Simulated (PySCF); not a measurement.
# CH6GeNOP: core binding energies at several levels of theory, part 3 of 3

PySCF 2.14.0. Atoms count from 0. The steps go on from the part before.

## Step 9: Core holes by ΔSCF: SCAN, X2C

Job settings and geometry (Å):

```
{"job": {"kind": "xps", "basis": "def2-TZVP"}, "charge": 0, "multiplicity": 1}
O      1.277432    -1.175287    -1.038932
C      1.822329    -0.412410    -0.268340
N      1.172132     0.597042     0.354873
Ge    -0.660507     0.785336     0.014102
P     -1.735637    -1.147090     0.701382
H      2.907551    -0.490177    -0.017220
H      1.686261     1.171880     1.012719
H     -0.836737     1.144847    -1.468960
H     -1.068362     1.965439     0.917252
H     -1.505451    -1.815305    -0.536167
H     -3.020398    -0.650057     0.313963
```

Method: delta-SCF UKS SCAN, def2-TZVP on the ionised atom, pcseg-1 elsewhere, spin-free X2C.

Log:

```text
ground state, core basis on atom 0 (O), 134 functions
  cycle   1  E = -2607.64082332  |g| = 8.85e-01
  cycle   2  E = -2606.20769107  |g| = 2.56e+00
  cycle   3  E = -2607.76214372  |g| = 3.61e-01
  cycle   4  E = -2607.78233960  |g| = 2.36e-01
  cycle   5  E = -2607.79482858  |g| = 3.25e-02
  cycle   6  E = -2607.79509800  |g| = 1.41e-02
  cycle   7  E = -2607.79516618  |g| = 3.48e-03
  cycle   8  E = -2607.79517480  |g| = 1.06e-03
  cycle   9  E = -2607.79517717  |g| = 2.98e-04
  E(ground) = -2607.95601793 Eh
hole in O 1s of atom 0
  cycle   1  E = -2587.21886792  |g| = 2.14e+00
  cycle   2  E = -2586.49537575  |g| = 2.04e+00
  cycle   3  E = -2587.81204301  |g| = 6.46e-01
  cycle   4  E = -2587.88923560  |g| = 5.33e-01
  cycle   5  E = -2588.01908204  |g| = 1.37e-01
  cycle   6  E = -2588.02783470  |g| = 5.07e-02
  cycle   7  E = -2588.02943731  |g| = 7.78e-03
  cycle   8  E = -2588.02947145  |g| = 3.84e-03
  cycle   9  E = -2588.02948810  |g| = 1.50e-03
  cycle  10  E = -2588.02949085  |g| = 9.15e-04
  cycle  11  E = -2588.02949181  |g| = 5.56e-04
  cycle  12  E = -2588.02949372  |g| = 2.68e-04
  E(ion) = -2588.19220664 Eh   <S^2> = 0.7655   hole on atom = 1.000   binding energy = 537.801 eV
ground state, core basis on atom 1 (C), 134 functions
  cycle   1  E = -2607.77318568  |g| = 6.36e-02
  cycle   2  E = -2607.76866174  |g| = 1.62e-01
  cycle   3  E = -2607.77392493  |g| = 1.00e-02
  cycle   4  E = -2607.77394765  |g| = 3.70e-03
  cycle   5  E = -2607.77394890  |g| = 9.66e-04
  cycle   6  E = -2607.77394996  |g| = 2.63e-04
  E(ground) = -2607.93747156 Eh
hole in C 1s of atom 1
  cycle   1  E = -2596.43007145  |g| = 1.47e+00
  cycle   2  E = -2594.37319104  |g| = 2.12e+00
  cycle   3  E = -2596.64243110  |g| = 6.96e-01
  cycle   4  E = -2596.90729250  |g| = 3.74e-01
  cycle   5  E = -2596.91026809  |g| = 3.61e-01
  cycle   6  E = -2596.94293689  |g| = 2.24e-01
  cycle   7  E = -2596.96734215  |g| = 2.29e-02
  cycle   8  E = -2596.96760274  |g| = 9.37e-03
  cycle   9  E = -2596.96767493  |g| = 2.86e-03
  cycle  10  E = -2596.96768219  |g| = 1.80e-03
  cycle  11  E = -2596.96768992  |g| = 1.37e-03
  cycle  12  E = -2596.96769438  |g| = 8.47e-04
  cycle  13  E = -2596.96769753  |g| = 4.31e-04
  E(ion) = -2597.12933713 Eh   <S^2> = 0.7892   hole on atom = 1.000   binding energy = 294.104 eV
ground state, core basis on atom 2 (N), 134 functions
  cycle   1  E = -2607.78302546  |g| = 2.97e-02
  cycle   2  E = -2607.78258337  |g| = 5.54e-02
  cycle   3  E = -2607.78316411  |g| = 1.35e-02
  cycle   4  E = -2607.78319510  |g| = 4.88e-03
  cycle   5  E = -2607.78320173  |g| = 1.18e-03
  cycle   6  E = -2607.78319926  |g| = 3.56e-04
  E(ground) = -2607.94451394 Eh
hole in N 1s of atom 2
  cycle   1  E = -2592.17135533  |g| = 1.81e+00
  cycle   2  E = -2588.71692544  |g| = 2.75e+00
  cycle   3  E = -2592.34007878  |g| = 9.86e-01
  cycle   4  E = -2592.66100562  |g| = 7.09e-01
  cycle   5  E = -2592.83636230  |g| = 2.50e-01
  cycle   6  E = -2592.86498081  |g| = 7.21e-02
  cycle   7  E = -2592.86843644  |g| = 2.01e-02
  cycle   8  E = -2592.86872392  |g| = 5.43e-03
  cycle   9  E = -2592.86874355  |g| = 1.68e-03
  cycle  10  E = -2592.86874456  |g| = 5.84e-04
  cycle  11  E = -2592.86874598  |g| = 1.96e-04
  E(ion) = -2593.02845168 Eh   <S^2> = 0.7652   hole on atom = 1.000   binding energy = 405.887 eV
ground state, core basis on atom 4 (P), 136 functions
  cycle   1  E = -2607.78704285  |g| = 4.09e-02
  cycle   2  E = -2607.78658888  |g| = 5.33e-02
  cycle   3  E = -2607.78760186  |g| = 9.51e-03
  cycle   4  E = -2607.78760266  |g| = 8.48e-03
  cycle   5  E = -2607.78761548  |g| = 9.43e-04
  cycle   6  E = -2607.78761609  |g| = 3.02e-04
  E(ground) = -2607.92153615 Eh
hole in P 1s of atom 4
  cycle   1  E = -2527.60434744  |g| = 3.19e+00
  cycle   2  E = -2524.02826523  |g| = 2.71e+00
  cycle   3  E = -2517.01873745  |g| = 3.27e+00
  cycle   4  E = -2528.36287539  |g| = 7.57e-01
  cycle   5  E = -2528.19324218  |g| = 1.01e+00
  cycle   6  E = -2528.60193899  |g| = 2.33e-01
  cycle   7  E = -2528.62363001  |g| = 1.04e-01
  cycle   8  E = -2528.62890500  |g| = 3.15e-02
  cycle   9  E = -2528.62935511  |g| = 1.22e-02
  cycle  10  E = -2528.62944660  |g| = 1.86e-03
  cycle  11  E = -2528.62944623  |g| = 6.74e-04
  cycle  12  E = -2528.62944906  |g| = 2.81e-04
  E(ion) = -2528.76494037 Eh   <S^2> = 0.7520   hole on atom = 1.000   binding energy = 2153.961 eV
hole in P 2p of atom 4
  cycle   1  E = -2602.35684039  |g| = 1.33e+00
  cycle   2  E = -2599.23292800  |g| = 2.17e+00
  cycle   3  E = -2602.15770726  |g| = 1.04e+00
  cycle   4  E = -2602.70251591  |g| = 2.50e-01
  cycle   5  E = -2602.68185581  |g| = 3.62e-01
  cycle   6  E = -2602.74084785  |g| = 5.89e-02
  cycle   7  E = -2602.74262714  |g| = 1.96e-02
  cycle   8  E = -2602.74281276  |g| = 5.97e-03
  cycle   9  E = -2602.74282796  |g| = 2.11e-03
  cycle  10  E = -2602.74283271  |g| = 7.93e-04
  cycle  11  E = -2602.74283079  |g| = 3.74e-04
  E(ion) = -2602.88937966 Eh   <S^2> = 0.7535   hole on atom = 1.002   binding energy = 136.932 eV
  2p3/2 = 136.712 eV   2p1/2 = 137.586 eV
```

Run time: 24 s. Hardware: 1 thread of Arm Neoverse V2, shared host; peak memory 0.51 GiB.

Binding energies by hole, beside the orbital energy of the ground state; the difference holds orbital relaxation and, for a density functional, its self-interaction error:

```
     hole  stands for                   environment  ΔSCF (eV; 2p as the shell's mean)  −ε (eV)   ⟨S²⟩
O1s on O0          O0    amide-type carbonyl oxygen                             537.80    515.9  0.765
C1s on C1          C1         amide carbonyl carbon                             294.10    276.3  0.789
N1s on N2          N2           amide-type nitrogen                             405.89    386.6  0.765
P1s on P4          P4  phosphorus bonded to Ge, 2 H                            2153.96   2093.9  0.752
P2p on P4          P4  phosphorus bonded to Ge, 2 H                             137.00    126.0  0.753
```

With the spin-orbit splitting: P4 2p3/2 136.71, 2p1/2 137.59 eV. The table gives each 2p level as the mean over the whole 2p shell (two parts 2p3/2, one part 2p1/2), which differs a little from the single hole in the log.

## Step 10: X-ray photoelectron lines: SCAN, non-relativistic

Settings changed since step 9:

```diff
@@ -1,2 +1,2 @@
-{"job": {"kind": "xps", "basis": "def2-TZVP"}, "charge": 0, "multiplicity": 1}
+{"job": {"kind": "xps", "x2c": false}, "charge": 0, "multiplicity": 1}
 O      1.277432    -1.175287    -1.038932
```

With the program's defaults for keys left out, this is: delta-SCF UKS SCAN, pcX-2 on the ionised atom, pcseg-1 elsewhere, non-relativistic.

Log:

```text
ground state, core basis on atom 0 (O), 148 functions
  cycle   1  E = -2589.58018835  |g| = 9.03e-01
  cycle   2  E = -2588.12590959  |g| = 2.58e+00
  cycle   3  E = -2589.70259656  |g| = 3.79e-01
  cycle   4  E = -2589.72550174  |g| = 2.38e-01
  cycle   5  E = -2589.73809234  |g| = 3.69e-02
  cycle   6  E = -2589.73840132  |g| = 1.60e-02
  cycle   7  E = -2589.73849303  |g| = 4.04e-03
  cycle   8  E = -2589.73849874  |g| = 1.08e-03
  cycle   9  E = -2589.73849872  |g| = 3.18e-04
  E(ground) = -2589.89758708 Eh
hole in O 1s of atom 0
  cycle   1  E = -2569.17448295  |g| = 2.22e+00
  cycle   2  E = -2568.39070936  |g| = 2.28e+00
  cycle   3  E = -2569.83128513  |g| = 5.81e-01
  cycle   4  E = -2569.84876867  |g| = 5.68e-01
  cycle   5  E = -2569.99902709  |g| = 1.43e-01
  cycle   6  E = -2570.00829081  |g| = 5.42e-02
  cycle   7  E = -2570.01005186  |g| = 6.86e-03
  cycle   8  E = -2570.01007820  |g| = 3.86e-03
  cycle   9  E = -2570.01008975  |g| = 1.31e-03
  cycle  10  E = -2570.01009074  |g| = 8.36e-04
  cycle  11  E = -2570.01009239  |g| = 4.99e-04
  E(ion) = -2570.17076518 Eh   <S^2> = 0.7654   hole on atom = 1.000   binding energy = 536.794 eV
ground state, core basis on atom 1 (C), 148 functions
  cycle   1  E = -2589.71536596  |g| = 7.36e-02
  cycle   2  E = -2589.71067962  |g| = 1.65e-01
  cycle   3  E = -2589.71606599  |g| = 1.77e-02
  cycle   4  E = -2589.71611729  |g| = 9.58e-03
  cycle   5  E = -2589.71613602  |g| = 1.16e-03
  cycle   6  E = -2589.71613791  |g| = 2.46e-04
  E(ground) = -2589.87783434 Eh
hole in C 1s of atom 1
  cycle   1  E = -2578.37301372  |g| = 1.50e+00
  cycle   2  E = -2576.25193774  |g| = 2.29e+00
  cycle   3  E = -2578.65811872  |g| = 6.34e-01
  cycle   4  E = -2578.63292630  |g| = 6.17e-01
  cycle   5  E = -2578.87550341  |g| = 3.06e-01
  cycle   6  E = -2578.89099270  |g| = 2.54e-01
  cycle   7  E = -2578.92484146  |g| = 5.31e-02
  cycle   8  E = -2578.92629401  |g| = 1.78e-02
  cycle   9  E = -2578.92646995  |g| = 6.21e-03
  cycle  10  E = -2578.92650944  |g| = 2.33e-03
  cycle  11  E = -2578.92651878  |g| = 1.68e-03
  cycle  12  E = -2578.92652647  |g| = 1.31e-03
  cycle  13  E = -2578.92653299  |g| = 9.08e-04
  cycle  14  E = -2578.92653435  |g| = 4.06e-04
  E(ion) = -2579.08662352 Eh   <S^2> = 0.7980   hole on atom = 1.000   binding energy = 293.644 eV
ground state, core basis on atom 2 (N), 148 functions
  cycle   1  E = -2589.72627182  |g| = 5.10e-02
  cycle   2  E = -2589.72595463  |g| = 4.85e-02
  cycle   3  E = -2589.72614314  |g| = 3.67e-02
  cycle   4  E = -2589.72637516  |g| = 1.34e-02
  cycle   5  E = -2589.72641366  |g| = 1.47e-03
  cycle   6  E = -2589.72641173  |g| = 3.77e-04
  E(ground) = -2589.88585731 Eh
hole in N 1s of atom 2
  cycle   1  E = -2574.12150642  |g| = 1.87e+00
  cycle   2  E = -2570.62103842  |g| = 2.94e+00
  cycle   3  E = -2574.37245380  |g| = 9.29e-01
  cycle   4  E = -2574.58771096  |g| = 7.80e-01
  cycle   5  E = -2574.80923304  |g| = 2.39e-01
  cycle   6  E = -2574.83617682  |g| = 7.02e-02
  cycle   7  E = -2574.83942970  |g| = 2.10e-02
  cycle   8  E = -2574.83972995  |g| = 5.34e-03
  cycle   9  E = -2574.83974814  |g| = 1.70e-03
  cycle  10  E = -2574.83974909  |g| = 5.65e-04
  cycle  11  E = -2574.83974879  |g| = 1.99e-04
  E(ion) = -2574.99772000 Eh   <S^2> = 0.7660   hole on atom = 1.000   binding energy = 405.127 eV
ground state, core basis on atom 4 (P), 159 functions
  cycle   1  E = -2589.74123677  |g| = 4.97e-02
  cycle   2  E = -2589.74088717  |g| = 5.53e-02
  cycle   3  E = -2589.74162244  |g| = 9.43e-03
  cycle   4  E = -2589.74163539  |g| = 8.17e-03
  cycle   5  E = -2589.74164595  |g| = 1.88e-03
  cycle   6  E = -2589.74165078  |g| = 3.93e-04
  E(ground) = -2589.87395536 Eh
hole in P 1s of atom 4
  cycle   1  E = -2509.80364646  |g| = 4.68e+00
  cycle   2  E = -2506.45402462  |g| = 3.00e+00
  cycle   3  E = -2494.32530097  |g| = 3.70e+00
  cycle   4  E = -2510.58538385  |g| = 8.82e-01
  cycle   5  E = -2510.40033302  |g| = 1.15e+00
  cycle   6  E = -2510.90275333  |g| = 3.09e-01
  cycle   7  E = -2510.94385672  |g| = 1.06e-01
  cycle   8  E = -2510.94900736  |g| = 3.97e-02
  cycle   9  E = -2510.94976214  |g| = 1.33e-02
  cycle  10  E = -2510.94984976  |g| = 1.89e-03
  cycle  11  E = -2510.94985229  |g| = 8.61e-04
  cycle  12  E = -2510.94985434  |g| = 2.48e-04
  E(ion) = -2511.08243106 Eh   <S^2> = 0.7521   hole on atom = 1.000   binding energy = 2144.027 eV
hole in P 2p of atom 4
  cycle   1  E = -2584.31666484  |g| = 1.38e+00
  cycle   2  E = -2581.43141613  |g| = 2.16e+00
  cycle   3  E = -2584.08290171  |g| = 1.07e+00
  cycle   4  E = -2584.67319183  |g| = 2.35e-01
  cycle   5  E = -2584.65015506  |g| = 3.57e-01
  cycle   6  E = -2584.70760733  |g| = 5.61e-02
  cycle   7  E = -2584.70902436  |g| = 2.20e-02
  cycle   8  E = -2584.70926649  |g| = 6.45e-03
  cycle   9  E = -2584.70928351  |g| = 2.60e-03
  cycle  10  E = -2584.70928714  |g| = 8.00e-04
  cycle  11  E = -2584.70928855  |g| = 4.42e-04
  E(ion) = -2584.85322226 Eh   <S^2> = 0.7537   hole on atom = 1.002   binding energy = 136.621 eV
  2p3/2 = 136.395 eV   2p1/2 = 137.274 eV
```

Wall time 23 s (1 thread of Arm Neoverse V2, shared host); peak memory 0.51 GiB.

Binding energies by hole, beside the orbital energy of the ground state; the difference holds orbital relaxation and, for a density functional, its self-interaction error:

```
     hole  stands for                   environment  ΔSCF (eV; 2p as the shell's mean)  −ε (eV)   ⟨S²⟩
O1s on O0          O0    amide-type carbonyl oxygen                             536.79    515.6  0.765
C1s on C1          C1         amide carbonyl carbon                             293.64    276.3  0.798
N1s on N2          N2           amide-type nitrogen                             405.13    386.5  0.766
P1s on P4          P4  phosphorus bonded to Ge, 2 H                            2144.03   2087.2  0.752
P2p on P4          P4  phosphorus bonded to Ge, 2 H                             136.69    125.8  0.754
```

With the spin-orbit splitting: P4 2p3/2 136.39, 2p1/2 137.27 eV. The table gives each 2p level as the mean over the whole 2p shell (two parts 2p3/2, one part 2p1/2), which differs a little from the single hole in the log.

## Step 11: Results

The summary covers parts 1 to 3.

```
                                          quantity                 value
                                       point group                    C1
              rotational constants (main isotopes)  3.39, 1.94, 1.39 GHz
                  O1s binding energies, SCAN/pcX-2          O0 537.16 eV
                  C1s binding energies, SCAN/pcX-2          C1 293.73 eV
                  N1s binding energies, SCAN/pcX-2          N2 405.32 eV
                  P1s binding energies, SCAN/pcX-2         P4 2149.88 eV
                  P2p binding energies, SCAN/pcX-2          P4 136.65 eV
                 O1s binding energies, B3LYP/pcX-2          O0 536.96 eV
                 C1s binding energies, B3LYP/pcX-2          C1 293.88 eV
                 N1s binding energies, B3LYP/pcX-2          N2 405.19 eV
                 P1s binding energies, B3LYP/pcX-2         P4 2148.15 eV
                 P2p binding energies, B3LYP/pcX-2          P4 136.48 eV
                  O1s binding energies, PBE0/pcX-2          O0 536.45 eV
                  C1s binding energies, PBE0/pcX-2          C1 293.32 eV
                  N1s binding energies, PBE0/pcX-2          N2 404.76 eV
                  P1s binding energies, PBE0/pcX-2         P4 2147.43 eV
                  P2p binding energies, PBE0/pcX-2          P4 136.23 eV
                   O1s binding energies, PBE/pcX-2          O0 536.18 eV
                   C1s binding energies, PBE/pcX-2          C1 292.57 eV
                   N1s binding energies, PBE/pcX-2          N2 404.41 eV
                   P1s binding energies, PBE/pcX-2         P4 2146.17 eV
                   P2p binding energies, PBE/pcX-2          P4 135.87 eV
                    O1s binding energies, HF/pcX-2          O0 536.45 eV
                    C1s binding energies, HF/pcX-2          C1 294.67 eV
                    N1s binding energies, HF/pcX-2          N2 404.90 eV
                    P1s binding energies, HF/pcX-2         P4 2150.82 eV
                    P2p binding energies, HF/pcX-2          P4 136.08 eV
                  O1s binding energies, SCAN/pcX-1          O0 537.21 eV
                  C1s binding energies, SCAN/pcX-1          C1 293.78 eV
                  N1s binding energies, SCAN/pcX-1          N2 405.36 eV
                  P1s binding energies, SCAN/pcX-1         P4 2149.91 eV
                  P2p binding energies, SCAN/pcX-1          P4 136.77 eV
              O1s binding energies, SCAN/def2-TZVP          O0 537.80 eV
              C1s binding energies, SCAN/def2-TZVP          C1 294.10 eV
              N1s binding energies, SCAN/def2-TZVP          N2 405.89 eV
              P1s binding energies, SCAN/def2-TZVP         P4 2153.96 eV
              P2p binding energies, SCAN/def2-TZVP          P4 137.00 eV
O1s binding energies, SCAN/pcX-2, non-relativistic          O0 536.79 eV
C1s binding energies, SCAN/pcX-2, non-relativistic          C1 293.64 eV
N1s binding energies, SCAN/pcX-2, non-relativistic          N2 405.13 eV
P1s binding energies, SCAN/pcX-2, non-relativistic         P4 2144.03 eV
P2p binding energies, SCAN/pcX-2, non-relativistic          P4 136.69 eV
```

In words: Single values in the summary come from the first run of each kind that ended normally (SCAN/pcX-2), which need not be the best level. Relaxing lowered the energy by 0.201 eV in 6 steps; the close pair that moved most is P4–H9, from 1.365 to 1.425 Å. No frequency check was run at this level, so the end point may be a saddle.
